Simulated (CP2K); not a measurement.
**C2H6FNOSi (SMILES CO/C(F)=N/[SiH3]) at GFN2-xTB**

What is the vertical electron affinity of C2H6FNOSi at GFN2-xTB? The job is set up through an ASE script.

The calculation is run with CP2K 2026.2.

3 further runs of the same task are left out: 2 that didn't finish, 1 set aside as unsound or not needed.

**1. The molecule**

The species is C2H6FNOSi (12 atoms), meant as a singlet with charge 0. As SMILES, `CO/C(F)=N/[SiH3]`. The shape comes from a force field and isn't a relaxed structure. This is one conformer, not always the lowest.

Bond lengths: C1–O2 1.480 Å, O2–C3 1.364 Å, C3–F4 1.310 Å, C3–N5 1.313 Å, N5–Si6 1.708 Å, C1–H7 1.115 Å, C1–H8 1.079 Å, C1–H9 1.064 Å, Si6–H10 1.462 Å, Si6–H11 1.481 Å, Si6–H12 1.497 Å. Some angles: C1–O2–C3 115.5°, O2–C3–F4 118.2°, O2–C3–N5 121.0°, F4–C3–N5 120.4°, C3–N5–Si6 115.3°, O2–C1–H7 103.9°, O2–C1–H8 109.6°, O2–C1–H9 109.3°, N5–Si6–H10 108.7°, N5–Si6–H11 108.0°.

**2. Energy and forces at GFN2-xTB**

Contents of molecule.xyz:

```xyz
12

C     -0.131500     0.325600     2.215000
O     -0.609700     1.196000     1.117900
C     -0.405300     0.717700    -0.143300
F     -0.694600     1.496900    -1.155600
N      0.201500    -0.429500    -0.340500
Si     0.419600    -0.869600    -1.976200
H     -0.404100     0.885200     3.140200
H      0.942700     0.240700     2.166400
H     -0.703300    -0.571400     2.227800
H      1.274000     0.126200    -2.620600
H     -0.917500    -0.972700    -2.605700
H      1.105200    -2.200100    -1.991400
```

Contents of cp2k_ase.py:

```python
import numpy as np
from ase.io import read
from ase.calculators.cp2k import CP2K

atoms = read("molecule.xyz")
atoms.set_cell([14.2, 15.7, 17.8])
atoms.center()
cp2k_input = """
&FORCE_EVAL
 METHOD QS
 &DFT
  CHARGE 0
  MULTIPLICITY 1
  # Quickstep
  &QS
   METHOD XTB
   EPS_DEFAULT 1.0E-10
   &XTB
    GFN_TYPE TBLITE
    &TBLITE
     METHOD GFN2
    &END TBLITE
    CHECK_ATOMIC_CHARGES F
   &END XTB
  &END QS
  # cluster boundary conditions
  &POISSON
   PERIODIC NONE
   POISSON_SOLVER ANALYTIC
  &END POISSON
  # SCF settings
  &SCF
   SCF_GUESS ATOMIC
   EPS_SCF 1.0E-06
   MAX_SCF 150
   ADDED_MOS 2
   &DIAGONALIZATION
    ALGORITHM STANDARD
   &END DIAGONALIZATION
   &MIXING
    METHOD DIRECT_P_MIXING
    ALPHA 0.4
   &END MIXING
  &END SCF
  &PRINT
   &MOMENTS
    PERIODIC F
    REFERENCE COM
    MAX_MOMENT 1
   &END MOMENTS
   &MO ON
    ENERGIES T
    OCCUPATION_NUMBERS T
    NDIGITS 6
    &EACH
     QS_SCF 0
    &END EACH
    ADD_LAST NUMERIC
   &END MO
   &HIRSHFELD OFF
   &END HIRSHFELD
  &END PRINT
 &END DFT
 # atoms, cell and kinds
 &SUBSYS
 &END SUBSYS
&END FORCE_EVAL
"""
calc = CP2K(command="cp2k.psmp -s", label="gas", inp=cp2k_input, basis_set=None, basis_set_file=None, potential_file=None, pseudo_potential=None, xc=None, cutoff=None, max_scf=None, charge=None, uks=False,
            force_eval_method=None, print_level="LOW", poisson_solver=None, stress_tensor=False)
atoms.calc = calc
e = atoms.get_potential_energy()
f = atoms.get_forces()
print(f"energy = {e:.6f} eV")
print("forces (eV/angstrom):")
for s, v in zip(atoms.get_chemical_symbols(), f):
    print(f"{s:2s} {v[0]:10.5f} {v[1]:10.5f} {v[2]:10.5f}")
```

Launch:

```
$ OMP_NUM_THREADS=1 python cp2k_ase.py
```

What it wrote:

```text
energy = -565.952886 eV
forces (eV/angstrom):
C    -0.86645    2.24262   -0.16351
O     0.32834   -0.83793   -1.03467
C     2.67448   -3.85282    1.91380
F    -0.67531    0.97369    0.29117
N    -2.07628    3.41555    1.23772
Si    0.32667   -1.15940   -1.15020
H     0.19377   -0.12666   -0.65070
H     0.10685   -0.40447   -0.21097
H     0.02992   -0.86771   -0.29438
H    -0.05401    0.00084   -0.12429
H     0.33044    0.04250    0.01580
H    -0.31842    0.57379    0.17023
```

gas.out, shortened:

```text
CP2K| version string:                                       CP2K version 2026.2
[...]
 GLOBAL| Method name                                                        CP2K
[...]
 GLOBAL| Run type                                                   ENERGY_FORCE
[...]
 *** WARNING in qs_kind_types.F:2330 :: Information provided in the input ***
 *** file regarding BASIS for KIND <C> will be ignored!                   ***
 *** WARNING in qs_kind_types.F:2330 :: Information provided in the input ***
 *** file regarding BASIS for KIND <O> will be ignored!                   ***
 *** WARNING in qs_kind_types.F:2330 :: Information provided in the input ***
 *** file regarding BASIS for KIND <F> will be ignored!                   ***
 *** WARNING in qs_kind_types.F:2330 :: Information provided in the input ***
 *** file regarding BASIS for KIND <N> will be ignored!                   ***
[...]
 *** WARNING in qs_kind_types.F:2330 :: Information provided in the input ***
[... 78 lines left out ...]
  *** SCF run converged in    16 steps ***
[...]
 ENERGY| Total FORCE_EVAL ( QS ) energy [hartree]            -20.798386761080593
[...]
```

Run time: 1.3 s. Hardware: 1 thread of Intel Xeon 6975P-C (Granite Rapids), shared host; peak memory 0.19 GiB.

**3. The doublet anion at the same level**

molecule.xyz is that of step 2.

Contents of run.py:

```python
import numpy as np
from ase.io import read
from ase.calculators.cp2k import CP2K

atoms = read("molecule.xyz")
atoms.set_cell([14.2, 15.7, 17.8])
atoms.center()
cp2k_input = """
&FORCE_EVAL
 METHOD QS
 &DFT
  CHARGE -1
  MULTIPLICITY 2
  UKS T
  # Quickstep
  &QS
   METHOD XTB
   EPS_DEFAULT 1.0E-10
   &XTB
    GFN_TYPE TBLITE
    &TBLITE
     METHOD GFN2
    &END TBLITE
    CHECK_ATOMIC_CHARGES F
   &END XTB
  &END QS
  &POISSON
   PERIODIC NONE
   POISSON_SOLVER ANALYTIC
  &END POISSON
  # SCF settings
  &SCF
   SCF_GUESS ATOMIC
   EPS_SCF 1.0E-06
   MAX_SCF 150
   ADDED_MOS 8
   &DIAGONALIZATION
    ALGORITHM STANDARD
   &END DIAGONALIZATION
   &MIXING
    METHOD DIRECT_P_MIXING
    ALPHA 0.4
   &END MIXING
   &SMEAR ON
    METHOD FERMI_DIRAC
    ELECTRONIC_TEMPERATURE [K] 300
   &END SMEAR
  &END SCF
  &PRINT
   &MOMENTS
    PERIODIC F
    REFERENCE COM
    MAX_MOMENT 1
   &END MOMENTS
   &MO ON
    ENERGIES T
    OCCUPATION_NUMBERS T
    NDIGITS 6
    &EACH
     QS_SCF 0
    &END EACH
    ADD_LAST NUMERIC
   &END MO
   &HIRSHFELD OFF
   &END HIRSHFELD
  &END PRINT
 &END DFT
 # structure
 &SUBSYS
 &END SUBSYS
&END FORCE_EVAL
"""
calc = CP2K(command="cp2k.psmp -s", label="job", inp=cp2k_input, basis_set=None, basis_set_file=None, potential_file=None, pseudo_potential=None, xc=None, cutoff=None, max_scf=None, charge=None, uks=False,
            force_eval_method=None, print_level="LOW", poisson_solver=None, stress_tensor=False)
atoms.calc = calc
print("E / eV:", round(atoms.get_potential_energy(), 6))
forces = atoms.get_forces()
print(np.array2string(forces, precision=5, suppress_small=True))
print("largest force / (eV/A): %.4f" % np.linalg.norm(forces, axis=1).max())
```

Launch:

```
$ OMP_NUM_THREADS=1 python run.py
```

What it wrote:

```text
E / eV: -569.654241
[[-0.95584  2.62952 -0.80183]
 [-0.10037  0.59385  3.18076]
 [ 1.03458 -3.38023  0.84687]
 [-1.11711  3.07101 -1.72539]
 [ 0.73701 -1.39896 -1.03382]
 [ 0.03879 -0.50371  2.17107]
 [ 0.17443 -0.0718  -0.52791]
 [ 0.14313 -0.48038 -0.20534]
 [ 0.05995 -0.92273 -0.33385]
 [ 0.1291   0.2165  -0.81165]
 [ 0.00245  0.01524 -0.70085]
 [-0.14613  0.23168 -0.05806]]
largest force / (eV/A): 3.6954
```

job.out, shortened:

```text
CP2K| version string:                                       CP2K version 2026.2
[...]
 GLOBAL| Method name                                                        CP2K
[...]
 GLOBAL| Run type                                                   ENERGY_FORCE
[...]
 *** WARNING in qs_kind_types.F:2330 :: Information provided in the input ***
 *** file regarding BASIS for KIND <C> will be ignored!                   ***
 *** WARNING in qs_kind_types.F:2330 :: Information provided in the input ***
 *** file regarding BASIS for KIND <O> will be ignored!                   ***
 *** WARNING in qs_kind_types.F:2330 :: Information provided in the input ***
 *** file regarding BASIS for KIND <F> will be ignored!                   ***
 *** WARNING in qs_kind_types.F:2330 :: Information provided in the input ***
 *** file regarding BASIS for KIND <N> will be ignored!                   ***
[...]
 *** WARNING in qs_kind_types.F:2330 :: Information provided in the input ***
[... 88 lines left out ...]
  *** SCF run converged in    18 steps ***
[...]
 ENERGY| Total FORCE_EVAL ( QS ) energy [hartree]            -20.934409079359746
[...]
```

Wall time 1.3 s (1 thread of Intel Xeon 6975P-C (Granite Rapids), shared host); peak memory 0.18 GiB.

**4. Summary of results**

At GFN2-xTB:

```
                                                    quantity         value
                             singlet C2H6FNOSi: total energy  -20.79839 Eh
singlet C2H6FNOSi: dipole moment (from atomic charges alone)        2.33 D
                              singlet C2H6FNOSi: HOMO energy     -10.82 eV
                              singlet C2H6FNOSi: LUMO energy      -7.18 eV
                            singlet C2H6FNOSi: HOMO–LUMO gap       3.65 eV
                                 doublet anion: total energy  -20.93441 Eh
           doublet anion: HOMO energy (highest over α and β)      -0.29 eV
            doublet anion: LUMO energy (lowest over α and β)       0.12 eV
           vertical electron affinity (to the doublet anion)      3.701 eV
```

What this shows: At fixed nuclei the extra electron is bound by 3.70 eV (85 kcal/mol). A minimal valence basis can't be trusted even for the sign of an electron affinity. No empirical shift is applied, and without it xTB methods put this difference several eV too high. The dipole (singlet C2H6FNOSi) comes from point charges on the atoms alone, without atomic dipoles, so it is partial.
